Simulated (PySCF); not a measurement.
# CH6F2Si2 (SMILES C[SiH](F)[SiH2]F) at SCS-MP2/def2-SVP

What is the energy change on altering one bond length of CH6F2Si2 at SCS-MP2/def2-SVP? 

The results are computed with PySCF 2.14.0.

2 further runs of the same task are left out: 2 set aside as unsound or not needed.

**1. The structure to begin with**

CH6F2Si2 has 11 atoms, charge 0, and is taken as a singlet. As SMILES, `C[SiH](F)[SiH2]F`. The coordinates come from a PBE0-D4/def2-TZVP relaxation. This is one conformer, not always the lowest.

Bond lengths: C1–Si2 1.858 Å, Si2–F3 1.611 Å, Si2–Si4 2.356 Å, Si4–F5 1.611 Å, C1–H6 1.092 Å, C1–H7 1.093 Å, C1–H8 1.094 Å, Si2–H9 1.488 Å, Si4–H10 1.486 Å, Si4–H11 1.488 Å. Some angles: C1–Si2–F3 109.4°, C1–Si2–Si4 112.1°, F3–Si2–Si4 106.9°, Si2–Si4–F5 107.7°, C1–Si2–H9 110.5°, F3–Si2–H9 107.1°, Si4–Si2–H9 110.7°, Si2–C1–H6 111.3°, Si2–C1–H7 110.9°, Si2–C1–H8 109.7°.

**2. The energy at SCS-MP2/def2-SVP**

The input, job.py:

```python
from pyscf import gto, scf, mp

mol = gto.Mole()
mol.atom = [
    ('C', (-1.172300, -0.839300, 0.962300)),
    ('Si', (0.466800, 0.003600, 0.729000)),
    ('F', (1.654500, -1.044300, 1.022200)),
    ('Si', (0.760000, 0.771600, -1.478500)),
    ('F', (-0.457100, 1.771400, -1.814600)),
    ('H', (-1.281100, -1.689700, 0.285600)),
    ('H', (-1.285000, -1.195600, 1.988900)),
    ('H', (-1.982400, -0.134000, 0.754700)),
    ('H', (0.620900, 1.121300, 1.699400)),
    ('H', (2.029400, 1.521500, -1.666500)),
    ('H', (0.711500, -0.343500, -2.462100)),
]
mol.spin = 0
mol.basis = 'def2-svp'
mol.max_memory = 1860
mol.verbose = 4
mol.build()

mf = scf.RHF(mol)
mf.conv_tol = 1e-10
mf.kernel()
if not mf.converged:
    mf = mf.newton().run(mf.mo_coeff, mf.mo_occ)

pt = mp.MP2(mf, frozen=13).run()
energy = mf.e_tot + 1.2 * pt.e_corr_os + pt.e_corr_ss / 3
print('E(%s) = %.9f' % ('SCS-MP2', energy))
```

On the command line:

```bash
$ OMP_NUM_THREADS=1 python job.py
```

The log of the run:

```text
PySCF version 2.14.0

[INPUT] num. atoms = 11
[INPUT] num. electrons = 58
[INPUT] charge = 0
[INPUT] spin (= nelec alpha-beta = 2S) = 0
[INPUT] symmetry False subgroup None
[INPUT] Mole.unit = angstrom
[INPUT] Symbol           X                Y                Z      unit          X                Y                Z       unit  Magmom
[INPUT]  1 C     -1.172300000000  -0.839300000000   0.962300000000 AA   -2.215325935828  -1.586047136347   1.818483449669 Bohr   0.0
[INPUT]  2 Si     0.466800000000   0.003600000000   0.729000000000 AA    0.882124154947   0.006803014048   1.377610344808 Bohr   0.0
[INPUT]  3 F      1.654500000000  -1.044300000000   1.022200000000 AA    3.126551873093  -1.973440991883   1.931678044530 Bohr   0.0
[INPUT]  4 Si     0.760000000000   0.771600000000  -1.478500000000 AA    1.436191854669   1.458112677714  -2.793960075169 Bohr   0.0
[INPUT]  5 F     -0.457100000000   1.771400000000  -1.814600000000 AA   -0.863793811539   3.347460857055  -3.429097025636 Bohr   0.0
[INPUT]  6 H     -1.281100000000  -1.689700000000   0.285600000000 AA   -2.420928138180  -3.193070232678   0.539705781176 Bohr   0.0
[INPUT]  7 H     -1.285000000000  -1.195600000000   1.988900000000 AA   -2.428298070066  -2.259356554530   3.758476289147 Bohr   0.0
[INPUT]  8 H     -1.982400000000  -0.134000000000   0.754700000000 AA   -3.746193069338  -0.253223300692   1.426176306209 Bohr   0.0
[INPUT]  9 H      0.620900000000   1.121300000000   1.699400000000 AA    1.173330950742   2.118949903475   3.211400576086 Bohr   0.0
[INPUT] 10 H      2.029400000000   1.521500000000  -1.666500000000 AA    3.835010197192   2.875218298526  -3.149228586588 Bohr   0.0
[INPUT] 11 H      0.711500000000  -0.343500000000  -2.462100000000 AA    1.344540137628  -0.649120923788  -4.652694691292 Bohr   0.0

nuclear repulsion = 299.558838968473
number of shells = 52
number of NR pGTOs = 186
number of NR cGTOs = 108
basis = def2-svp
ecp = {}

******** <class 'pyscf.scf.hf.RHF'> ********
method = RHF
initial guess = minao
damping factor = 0
level_shift factor = 0
DIIS = <class 'pyscf.scf.diis.CDIIS'>
diis_start_cycle = 1
diis_space = 8
diis_damp = 0
SCF conv_tol = 1e-10
SCF conv_tol_grad = None
SCF max_cycles = 50
direct_scf = True
direct_scf_tol = 1e-13
Set gradient conv threshold to 1e-05
Initial guess from minao.
init E= -817.817010911032
  HOMO = -0.275282644341222  LUMO = 0.016013349433623  gap/eV = 7.92657
cycle= 1 E= -817.742906510404  delta_E= 0.0741  |g|= 0.677  |ddm|= 2.92
  HOMO = -0.429741850942202  LUMO = 0.0702136840063674  gap/eV = 13.60448
cycle= 2 E= -817.823468986681  delta_E= -0.0806  |g|= 0.394  |ddm|= 0.836
  HOMO = -0.410395377982192  LUMO = 0.0942086804392845  gap/eV = 13.73098
cycle= 3 E= -817.849357073264  delta_E= -0.0259  |g|= 0.0514  |ddm|= 0.295
  HOMO = -0.404705755148697  LUMO = 0.103843347275367  gap/eV = 13.83833
cycle= 4 E= -817.850388731563  delta_E= -0.00103  |g|= 0.00859  |ddm|= 0.0798
  HOMO = -0.408579446267461  LUMO = 0.101504226672844  gap/eV = 13.88008
cycle= 5 E= -817.850424474792  delta_E= -3.57e-05  |g|= 0.00151  |ddm|= 0.016
  HOMO = -0.408699166754626  LUMO = 0.101481801472446  gap/eV = 13.88273
cycle= 6 E= -817.850425991342  delta_E= -1.52e-06  |g|= 0.000373  |ddm|= 0.00352
  HOMO = -0.408761088722073  LUMO = 0.101456984004365  gap/eV = 13.88374
cycle= 7 E= -817.850426065153  delta_E= -7.38e-08  |g|= 0.000148  |ddm|= 0.000824
  HOMO = -0.408767653898648  LUMO = 0.101454252928935  gap/eV = 13.88385
cycle= 8 E= -817.850426072788  delta_E= -7.64e-09  |g|= 4.1e-05  |ddm|= 0.000245
  HOMO = -0.40876539541996  LUMO = 0.101454977361353  gap/eV = 13.88380
cycle= 9 E= -817.850426073565  delta_E= -7.77e-10  |g|= 8.2e-06  |ddm|= 8.47e-05
  HOMO = -0.408765973978904  LUMO = 0.101454182399019  gap/eV = 13.88380
cycle= 10 E= -817.85042607361  delta_E= -4.43e-11  |g|= 1.98e-06  |ddm|= 1.96e-05
  HOMO = -0.408766027713944  LUMO = 0.101454100517411  gap/eV = 13.88380
Extra cycle  E= -817.850426073611  delta_E= -1.14e-12  |g|= 8e-07  |ddm|= 3.81e-06
converged SCF energy = -817.850426073611

******** <class 'pyscf.mp.mp2.RMP2'> ********
nocc = 16, nmo = 95
frozen orbitals 13
E(RMP2) = -818.555780717411  E_corr = -0.70535464380007
E(SCS-RMP2) = -818.551060920372  E_corr = -0.700634846760835
E_corr(same-spin) = -0.168220068229902
E_corr(oppo-spin) = -0.537134575570168
E(SCS-MP2) = -818.551060920
```

It took 4.2 s on 1 thread of Intel Xeon Platinum 8259CL at 2.50GHz (Skylake/Cascade Lake), shared host; peak memory 0.31 GiB.

**3. The distorted shape, same level**

The input, calc.py:

```python
from pyscf import gto, mp

system = gto.Mole()
system.atom = [
    ('C', (-2.187795, -1.439205, 1.112696)),
    ('Si', (-0.548695, -0.596305, 0.879396)),
    ('F', (0.639005, -1.644205, 1.172596)),
    ('Si', (-0.255495, 0.171695, -1.328104)),
    ('F', (-1.472595, 1.171495, -1.664204)),
    ('H', (-2.296595, -2.289605, 0.435996)),
    ('H', (-2.300495, -1.795505, 2.139296)),
    ('H', (-2.997895, -0.733905, 0.905096)),
    ('H', (-0.394595, 0.521395, 1.849796)),
    ('H', (2.029400, 1.521500, -1.666500)),
    ('H', (-0.303995, -0.943405, -2.311704)),
]
system.spin = 0
system.max_memory = 1860
system.verbose = 3
system.basis = 'def2-svp'
system.build()

mf = system.RHF()
mf.conv_tol = 1e-10
mf.kernel()
if not mf.converged:
    mf = mf.newton().run(mf.mo_coeff, mf.mo_occ)

pt = mp.MP2(mf, frozen=13).run()
etot = mf.e_tot + 1.2 * pt.e_corr_os + pt.e_corr_ss / 3
print('Final energy', etot)
```

On the command line:

```bash
$ OMP_NUM_THREADS=1 python calc.py
```

The log of the run:

```text
converged SCF energy = -817.70999505809
E(RMP2) = -818.427497311315  E_corr = -0.717502253225053
E(SCS-RMP2) = -818.424225019471  E_corr = -0.71422996138071
Final energy -818.4242250194708
```

Wall time 3.9 s (1 thread of Intel Xeon Platinum 8259CL at 2.50GHz (Skylake/Cascade Lake), shared host); peak memory 0.32 GiB.

**4. Summary of results**

At SCS-MP2/def2-SVP, 13 core orbitals frozen:

```
                                                           quantity          value
                                          first shape: total energy  -818.55106 Eh
                  first shape: dipole moment (Hartree–Fock density)         0.88 D
                   first shape: HOMO energy (Hartree–Fock orbitals)      -11.12 eV
                   first shape: LUMO energy (Hartree–Fock orbitals)        2.76 eV
                 first shape: HOMO–LUMO gap (Hartree–Fock orbitals)       13.88 eV
          first shape: correlation energy (13 core orbitals frozen)     -700.6 mEh
                                      distorted shape: total energy  -818.42423 Eh
              distorted shape: dipole moment (Hartree–Fock density)         3.60 D
               distorted shape: HOMO energy (Hartree–Fock orbitals)       -9.16 eV
               distorted shape: LUMO energy (Hartree–Fock orbitals)        0.32 eV
             distorted shape: HOMO–LUMO gap (Hartree–Fock orbitals)        9.48 eV
      distorted shape: correlation energy (13 core orbitals frozen)     -714.2 mEh
energy change with the Si4–H10 bond stretched from 1.486 to 2.675 Å       3.451 eV
```

**Reading.** One bond (distorted shape) is far stretched, which a spin-restricted single reference describes badly; perturbation theory on it can break down and give far too much correlation. With the Si4–H10 bond stretched from 1.486 to 2.675 Å the energy rises by 3.45 eV (333 kJ/mol). The first shape isn't relaxed at this level, so the change isn't measured from a minimum. A restricted reference can't describe the breaking bond well at this length.
